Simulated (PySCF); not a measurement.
# C3H9BSi: core binding energies at several levels of theory, part 3 of 4

PySCF 2.14.0. Atoms count from 0. Earlier steps stand in the parts before.

### 7 Core-electron binding energies: HF, X2C

What the job is given:

```
{"job": {"kind": "xps", "xc": "HF"}, "charge": 0, "multiplicity": 1}
B      1.093585     1.465468     0.730596
C      0.949997     0.084718     0.044507
C      1.962971    -0.324783    -0.752530
Si    -0.580094    -0.980740     0.301516
C     -2.126443    -0.077020    -0.268980
H      0.234118     1.910413     1.460440
H      2.090031     2.128971     0.538497
H      1.958814    -1.289218    -1.278582
H      2.850524     0.302406    -0.910560
H     -0.711651    -1.317791     1.755213
H     -0.412468    -2.261080    -0.461165
H     -3.024081    -0.695009    -0.113588
H     -2.254341     0.860073     0.294887
H     -2.061348     0.172367    -1.339224
```

With the program's defaults for keys left out, this is: delta-SCF UKS HF, pcX-2 on the ionised atom, pcseg-1 elsewhere, spin-free X2C.

Standard output:

```text
ground state, core basis on atom 0 (B), 150 functions
  cycle   1  E = -432.92276794  |g| = 3.78e-01
  cycle   2  E = -432.98191528  |g| = 1.24e-01
  cycle   3  E = -432.98719551  |g| = 5.73e-02
  cycle   4  E = -432.98824800  |g| = 8.56e-03
  cycle   5  E = -432.98827861  |g| = 2.50e-03
  cycle   6  E = -432.98828250  |g| = 9.52e-04
  cycle   7  E = -432.98828313  |g| = 3.55e-04
  E(ground) = -432.98828313 Eh
hole in B 1s of atom 0
  cycle   1  E = -425.38391061  |g| = 1.14e+00
  cycle   2  E = -425.60928250  |g| = 6.06e-01
  cycle   3  E = -425.77497925  |g| = 1.77e-01
  cycle   4  E = -425.79199721  |g| = 3.36e-02
  cycle   5  E = -425.79334414  |g| = 1.75e-02
  cycle   6  E = -425.79436727  |g| = 1.30e-02
  cycle   7  E = -425.79521144  |g| = 1.25e-02
  cycle   8  E = -425.79586918  |g| = 1.29e-02
  cycle   9  E = -425.79463885  |g| = 1.21e-02
  cycle  10  E = -425.79110570  |g| = 2.01e-02
[... 30 cycles left out ...]
  cycle  41  E = -425.78960515  |g| = 1.03e-02
  cycle  42  E = -425.79126717  |g| = 1.30e-02
  cycle  43  E = -425.78967414  |g| = 1.01e-02
  cycle  44  E = -425.78957583  |g| = 1.05e-02
  cycle  45  E = -425.78945321  |g| = 1.12e-02
  cycle  46  E = -425.78975003  |g| = 9.67e-03
  cycle  47  E = -425.78960545  |g| = 1.07e-02
  cycle  48  E = -425.78978323  |g| = 9.64e-03
  cycle  49  E = -425.78970844  |g| = 1.02e-02
  cycle  50  E = -425.78975525  |g| = 9.83e-03
hole again with damping 0.5
  cycle   1  E = -425.38391061  |g| = 1.14e+00
  cycle   2  E = -425.60928250  |g| = 6.06e-01
  cycle   3  E = -425.78878462  |g| = 7.72e-02
  cycle   4  E = -425.79134799  |g| = 4.21e-02
  cycle   5  E = -425.79232199  |g| = 2.83e-02
  cycle   6  E = -425.79341206  |g| = 1.69e-02
  cycle   7  E = -425.79422129  |g| = 1.35e-02
  cycle   8  E = -425.79524583  |g| = 1.24e-02
  cycle   9  E = -425.79571767  |g| = 1.27e-02
  cycle  10  E = -425.79496748  |g| = 1.21e-02
[... 60 cycles left out ...]
  cycle  71  E = -425.79193826  |g| = 1.58e-02
  cycle  72  E = -425.78993627  |g| = 7.99e-03
  cycle  73  E = -425.78993837  |g| = 8.12e-03
  cycle  74  E = -425.79031785  |g| = 8.58e-03
  cycle  75  E = -425.79013973  |g| = 8.70e-03
  cycle  76  E = -425.79031632  |g| = 9.06e-03
  cycle  77  E = -425.79030127  |g| = 9.74e-03
  cycle  78  E = -425.79093445  |g| = 1.41e-02
  cycle  79  E = -425.79053301  |g| = 1.09e-02
  cycle  80  E = -425.79058041  |g| = 1.17e-02
hole again, all orbitals by overlap
  cycle   1  E = -425.38391061  |g| = 1.14e+00
  cycle   2  E = -425.60928250  |g| = 6.06e-01
  cycle   3  E = -425.78878462  |g| = 7.72e-02
  cycle   4  E = -425.79134799  |g| = 4.21e-02
  cycle   5  E = -425.79232199  |g| = 2.83e-02
  cycle   6  E = -425.79341206  |g| = 1.69e-02
  cycle   7  E = -425.79422129  |g| = 1.35e-02
  cycle   8  E = -425.79524583  |g| = 1.24e-02
  cycle   9  E = -425.79571767  |g| = 1.27e-02
  cycle  10  E = -425.79496748  |g| = 1.21e-02
[... 60 cycles left out ...]
  cycle  71  E = -425.79193826  |g| = 1.58e-02
  cycle  72  E = -425.78993627  |g| = 7.99e-03
  cycle  73  E = -425.78993837  |g| = 8.12e-03
  cycle  74  E = -425.79031785  |g| = 8.58e-03
  cycle  75  E = -425.79013973  |g| = 8.70e-03
  cycle  76  E = -425.79031632  |g| = 9.06e-03
  cycle  77  E = -425.79030127  |g| = 9.74e-03
  cycle  78  E = -425.79093445  |g| = 1.41e-02
  cycle  79  E = -425.79053301  |g| = 1.09e-02
  cycle  80  E = -425.79058041  |g| = 1.17e-02
  E(ion) = -425.79058041 Eh   <S^2> = 0.8313   hole on atom = 1.000   binding energy = 195.859 eV
ground state, core basis on atom 1 (C), 150 functions
  cycle   1  E = -432.99899174  |g| = 2.79e-02
  cycle   2  E = -432.99908755  |g| = 4.21e-03
  cycle   3  E = -432.99909277  |g| = 2.14e-03
  cycle   4  E = -432.99909400  |g| = 4.17e-04
  E(ground) = -432.99909400 Eh
hole in C 1s of atom 1
  cycle   1  E = -421.78772134  |g| = 1.50e+00
  cycle   2  E = -422.08239413  |g| = 9.03e-01
  cycle   3  E = -422.35961534  |g| = 1.35e-01
  cycle   4  E = -422.36798198  |g| = 3.35e-02
  cycle   5  E = -422.36896242  |g| = 1.88e-02
  cycle   6  E = -422.36993269  |g| = 1.30e-02
  cycle   7  E = -422.37082504  |g| = 9.28e-03
  cycle   8  E = -422.37142071  |g| = 6.05e-03
  cycle   9  E = -422.37177218  |g| = 2.61e-03
  cycle  10  E = -422.37181344  |g| = 7.72e-04
  cycle  11  E = -422.37181518  |g| = 2.23e-04
  E(ion) = -422.37181518 Eh   <S^2> = 0.9014   hole on atom = 1.000   binding energy = 289.183 eV
ground state, core basis on atom 2 (C), 150 functions
  cycle   1  E = -432.99652273  |g| = 2.51e-02
  cycle   2  E = -432.99657883  |g| = 6.81e-03
  cycle   3  E = -432.99658845  |g| = 3.33e-03
  cycle   4  E = -432.99659116  |g| = 2.62e-04
  E(ground) = -432.99659116 Eh
hole in C 1s of atom 2
  cycle   1  E = -421.72329833  |g| = 1.49e+00
  cycle   2  E = -422.01488859  |g| = 9.25e-01
  cycle   3  E = -422.30180991  |g| = 1.34e-01
  cycle   4  E = -422.31190340  |g| = 4.42e-02
  cycle   5  E = -422.31366715  |g| = 2.52e-02
  cycle   6  E = -422.31561184  |g| = 1.80e-02
  cycle   7  E = -422.31722784  |g| = 1.49e-02
  cycle   8  E = -422.31888514  |g| = 1.13e-02
  cycle   9  E = -422.32026096  |g| = 4.98e-03
  cycle  10  E = -422.32037185  |g| = 1.51e-03
  cycle  11  E = -422.32038150  |g| = 4.54e-04
  E(ion) = -422.32038150 Eh   <S^2> = 1.0551   hole on atom = 1.000   binding energy = 290.514 eV
ground state, core basis on atom 3 (Si), 161 functions
  cycle   1  E = -433.06585585  |g| = 7.37e-02
  cycle   2  E = -433.06608858  |g| = 8.16e-03
  cycle   3  E = -433.06610354  |g| = 3.51e-03
  cycle   4  E = -433.06610685  |g| = 8.65e-04
  cycle   5  E = -433.06610729  |g| = 3.30e-04
  E(ground) = -433.06610729 Eh
hole in Si 1s of atom 3
  cycle   1  E = -364.13806793  |g| = 4.32e+00
  cycle   2  E = -365.08031127  |g| = 1.02e+00
  cycle   3  E = -365.18920140  |g| = 9.94e-02
  cycle   4  E = -365.19270474  |g| = 2.88e-02
  cycle   5  E = -365.19315199  |g| = 7.21e-03
  cycle   6  E = -365.19320840  |g| = 3.54e-03
  cycle   7  E = -365.19322701  |g| = 1.74e-03
  cycle   8  E = -365.19323515  |g| = 9.30e-04
  cycle   9  E = -365.19323790  |g| = 5.31e-04
  cycle  10  E = -365.19323914  |g| = 3.69e-04
  E(ion) = -365.19323914 Eh   <S^2> = 0.7549   hole on atom = 1.000   binding energy = 1846.915 eV
hole in Si 2p of atom 3
  cycle   1  E = -428.84947085  |g| = 1.21e+00
  cycle   2  E = -429.13520923  |g| = 4.13e-01
  cycle   3  E = -429.17242735  |g| = 4.19e-02
  cycle   4  E = -429.17341280  |g| = 1.97e-02
  cycle   5  E = -429.17369525  |g| = 7.14e-03
  cycle   6  E = -429.17378306  |g| = 4.02e-03
  cycle   7  E = -429.17381856  |g| = 1.83e-03
  cycle   8  E = -429.17382792  |g| = 7.76e-04
  cycle   9  E = -429.17382954  |g| = 3.94e-04
  E(ion) = -429.17382954 Eh   <S^2> = 0.7611   hole on atom = 1.002   binding energy = 105.914 eV
  2p3/2 = 105.709 eV   2p1/2 = 106.303 eV
ground state, core basis on atom 4 (C), 150 functions
  cycle   1  E = -432.99628036  |g| = 2.47e-02
  cycle   2  E = -432.99635174  |g| = 3.32e-03
  cycle   3  E = -432.99635598  |g| = 1.10e-03
  cycle   4  E = -432.99635645  |g| = 3.46e-04
  E(ground) = -432.99635645 Eh
hole in C 1s of atom 4
  cycle   1  E = -421.78394064  |g| = 1.49e+00
  cycle   2  E = -422.15069290  |g| = 7.55e-01
  cycle   3  E = -422.33840395  |g| = 9.66e-02
  cycle   4  E = -422.34241764  |g| = 2.02e-02
  cycle   5  E = -422.34299340  |g| = 1.24e-02
  cycle   6  E = -422.34330560  |g| = 6.06e-03
  cycle   7  E = -422.34338843  |g| = 1.91e-03
  cycle   8  E = -422.34339545  |g| = 6.72e-04
  cycle   9  E = -422.34339620  |g| = 3.73e-04
  E(ion) = -422.34339620 Eh   <S^2> = 0.7839   hole on atom = 1.000   binding energy = 289.882 eV
```

Run time: 69 s. Hardware: 1 thread of Arm Neoverse V1, shared host; peak memory 0.55 GiB.

Why it failed: The run did not converge. Numbers from the part that failed are no properties of the molecule.

### 8 X-ray photoelectron lines: SCAN, X2C

The job, as its differences from that of step 7:

```diff
@@ -1,2 +1,2 @@
-{"job": {"kind": "xps", "xc": "HF"}, "charge": 0, "multiplicity": 1}
+{"job": {"kind": "xps", "basis": "pcX-1"}, "charge": 0, "multiplicity": 1}
 B      1.093585     1.465468     0.730596
```

Method: delta-SCF UKS SCAN, pcX-1 on the ionised atom, pcseg-1 elsewhere, spin-free X2C.

Standard output:

```text
ground state, core basis on atom 0 (B), 129 functions
  cycle   1  E = -434.43662860  |g| = 5.07e-01
  cycle   2  E = -434.35405988  |g| = 7.13e-01
  cycle   3  E = -434.50152476  |g| = 1.66e-01
  cycle   4  E = -434.50924075  |g| = 4.92e-02
  cycle   5  E = -434.51001284  |g| = 9.88e-03
  cycle   6  E = -434.51004250  |g| = 3.20e-03
  cycle   7  E = -434.51004512  |g| = 1.31e-03
  cycle   8  E = -434.51004555  |g| = 5.61e-04
  cycle   9  E = -434.51004625  |g| = 1.28e-04
  E(ground) = -434.54941200 Eh
hole in B 1s of atom 0
  cycle   1  E = -426.90299753  |g| = 1.15e+00
  cycle   2  E = -424.99910320  |g| = 1.88e+00
  cycle   3  E = -427.12563887  |g| = 5.22e-01
  cycle   4  E = -427.30021853  |g| = 1.90e-01
  cycle   5  E = -427.31620842  |g| = 9.73e-02
  cycle   6  E = -427.32060360  |g| = 5.47e-02
  cycle   7  E = -427.32273880  |g| = 2.17e-02
  cycle   8  E = -427.32348688  |g| = 2.58e-02
  cycle   9  E = -427.32409350  |g| = 1.97e-02
  cycle  10  E = -427.32476625  |g| = 1.70e-02
  cycle  11  E = -427.32502335  |g| = 4.73e-03
  cycle  12  E = -427.32504458  |g| = 2.63e-03
  cycle  13  E = -427.32505784  |g| = 1.65e-03
  cycle  14  E = -427.32506390  |g| = 9.30e-04
  cycle  15  E = -427.32506449  |g| = 3.33e-04
  E(ion) = -427.36382324 Eh   <S^2> = 1.1335   hole on atom = 1.000   binding energy = 195.530 eV
ground state, core basis on atom 1 (C), 129 functions
  cycle   1  E = -434.51161417  |g| = 3.64e-02
  cycle   2  E = -434.51090221  |g| = 6.19e-02
  cycle   3  E = -434.51184494  |g| = 1.15e-02
  cycle   4  E = -434.51187672  |g| = 6.31e-03
  cycle   5  E = -434.51188999  |g| = 9.43e-04
  cycle   6  E = -434.51189162  |g| = 1.59e-04
  E(ground) = -434.54984478 Eh
hole in C 1s of atom 1
  cycle   1  E = -423.27945792  |g| = 1.51e+00
  cycle   2  E = -422.35670126  |g| = 1.93e+00
  cycle   3  E = -423.75914234  |g| = 4.69e-01
  cycle   4  E = -423.83037906  |g| = 2.40e-01
  cycle   5  E = -423.85939630  |g| = 7.65e-02
  cycle   6  E = -423.86290132  |g| = 1.95e-02
  cycle   7  E = -423.86312301  |g| = 6.75e-03
  cycle   8  E = -423.86317930  |g| = 2.82e-03
  cycle   9  E = -423.86319797  |g| = 1.58e-03
  cycle  10  E = -423.86320401  |g| = 7.86e-04
  cycle  11  E = -423.86320596  |g| = 2.47e-04
  E(ion) = -423.89980226 Eh   <S^2> = 0.7922   hole on atom = 1.000   binding energy = 289.802 eV
ground state, core basis on atom 2 (C), 129 functions
  cycle   1  E = -434.51134449  |g| = 5.67e-02
  cycle   2  E = -434.50779140  |g| = 1.25e-01
  cycle   3  E = -434.51210427  |g| = 9.88e-03
  cycle   4  E = -434.51213082  |g| = 4.92e-03
  cycle   5  E = -434.51213899  |g| = 1.17e-03
  cycle   6  E = -434.51213791  |g| = 2.00e-04
  E(ground) = -434.54978522 Eh
hole in C 1s of atom 2
  cycle   1  E = -423.23393060  |g| = 1.50e+00
  cycle   2  E = -421.58665163  |g| = 2.11e+00
  cycle   3  E = -423.61671159  |g| = 5.74e-01
  cycle   4  E = -423.74733385  |g| = 3.63e-01
  cycle   5  E = -423.81266771  |g| = 1.54e-01
  cycle   6  E = -423.82444596  |g| = 3.79e-02
  cycle   7  E = -423.82529465  |g| = 1.17e-02
  cycle   8  E = -423.82540511  |g| = 4.65e-03
  cycle   9  E = -423.82544341  |g| = 2.49e-03
  cycle  10  E = -423.82546589  |g| = 1.02e-03
  cycle  11  E = -423.82546890  |g| = 5.01e-04
  cycle  12  E = -423.82546979  |g| = 1.84e-04
  E(ion) = -423.86236378 Eh   <S^2> = 0.8108   hole on atom = 1.000   binding energy = 290.820 eV
ground state, core basis on atom 3 (Si), 141 functions
  cycle   1  E = -434.60957073  |g| = 1.84e-01
  cycle   2  E = -434.60816823  |g| = 8.20e-02
  cycle   3  E = -434.60521939  |g| = 1.25e-01
  cycle   4  E = -434.61006177  |g| = 1.32e-02
  cycle   5  E = -434.61009813  |g| = 4.69e-03
  cycle   6  E = -434.61010637  |g| = 6.42e-04
  cycle   7  E = -434.61010449  |g| = 4.01e-04
  E(ground) = -434.60567648 Eh
hole in Si 1s of atom 3
  cycle   1  E = -365.69490916  |g| = 4.35e+00
  cycle   2  E = -365.86031847  |g| = 2.08e+00
  cycle   3  E = -366.38631651  |g| = 7.70e-01
  cycle   4  E = -366.65536232  |g| = 3.99e-01
  cycle   5  E = -366.73596184  |g| = 1.82e-01
  cycle   6  E = -366.75564087  |g| = 3.10e-02
  cycle   7  E = -366.75604001  |g| = 1.45e-02
  cycle   8  E = -366.75615869  |g| = 4.74e-03
  cycle   9  E = -366.75617106  |g| = 1.45e-03
  cycle  10  E = -366.75617198  |g| = 3.95e-04
  E(ion) = -366.76034082 Eh   <S^2> = 0.7522   hole on atom = 1.000   binding energy = 1846.166 eV
hole in Si 2p of atom 3
  cycle   1  E = -430.35097585  |g| = 1.23e+00
  cycle   2  E = -430.22349860  |g| = 1.08e+00
  cycle   3  E = -430.61399220  |g| = 3.15e-01
  cycle   4  E = -430.65885051  |g| = 1.74e-01
  cycle   5  E = -430.67502956  |g| = 5.83e-02
  cycle   6  E = -430.67711484  |g| = 1.31e-02
  cycle   7  E = -430.67720718  |g| = 4.42e-03
  cycle   8  E = -430.67721864  |g| = 1.52e-03
  cycle   9  E = -430.67721903  |g| = 4.75e-04
  E(ion) = -430.68456656 Eh   <S^2> = 0.7521   hole on atom = 1.002   binding energy = 106.699 eV
  2p3/2 = 106.480 eV   2p1/2 = 107.100 eV
ground state, core basis on atom 4 (C), 129 functions
  cycle   1  E = -434.51049647  |g| = 4.56e-02
  cycle   2  E = -434.51030365  |g| = 5.09e-02
  cycle   3  E = -434.51101722  |g| = 8.46e-03
  cycle   4  E = -434.51102887  |g| = 4.85e-03
  cycle   5  E = -434.51103463  |g| = 2.14e-03
  cycle   6  E = -434.51103642  |g| = 2.57e-04
  E(ground) = -434.54901310 Eh
hole in C 1s of atom 4
  cycle   1  E = -423.28376405  |g| = 1.50e+00
  cycle   2  E = -422.74244975  |g| = 1.70e+00
  cycle   3  E = -423.80331333  |g| = 3.25e-01
  cycle   4  E = -423.82837573  |g| = 1.81e-01
  cycle   5  E = -423.84680016  |g| = 7.07e-02
  cycle   6  E = -423.84963296  |g| = 2.33e-02
  cycle   7  E = -423.84993021  |g| = 4.26e-03
  cycle   8  E = -423.84994420  |g| = 1.84e-03
  cycle   9  E = -423.84994611  |g| = 7.24e-04
  cycle  10  E = -423.84994546  |g| = 2.90e-04
  E(ion) = -423.88680569 Eh   <S^2> = 0.7670   hole on atom = 1.000   binding energy = 290.133 eV
```

Wall time 37 s (1 thread of Arm Neoverse V1, shared host); peak memory 0.55 GiB.

Binding energies by hole, beside the orbital energy of the ground state; the difference holds orbital relaxation and, for a density functional, its self-interaction error:

| hole | stands for | environment | ΔSCF (eV; 2p as the shell's mean) | −ε (eV) | ⟨S²⟩ |
| --- | --- | --- | --- | --- | --- |
| B1s on B0 | B0 | boron bonded to C, 2 H | 195.53 (doubtful) | 180.0 | 1.134 |
| C1s on C1 | C1 | fully substituted alkene carbon | 289.80 | 273.3 | 0.792 |
| C1s on C2 | C2 | terminal =CH2 carbon | 290.82 | 274.5 | 0.811 |
| Si1s on Si3 | Si3 | silicon bonded to 2 C, 2 H | 1846.17 | 1793.1 | 0.752 |
| Si2p on Si3 | Si3 | silicon bonded to 2 C, 2 H | 106.69 | 96.0 | 0.752 |
| C1s on C4 | C4 | methyl carbon bonded to Si | 290.13 | 273.1 | 0.767 |

Doubtful: the ion did not converge, its hole moved, or its ⟨S²⟩ is well above 0.75.

With the spin-orbit splitting: Si3 2p3/2 106.48, 2p1/2 107.10 eV. The table gives each 2p level as the mean over the whole 2p shell (two parts 2p3/2, one part 2p1/2), which differs a little from the single hole in the log.

(Continued in part 4 of 4.)
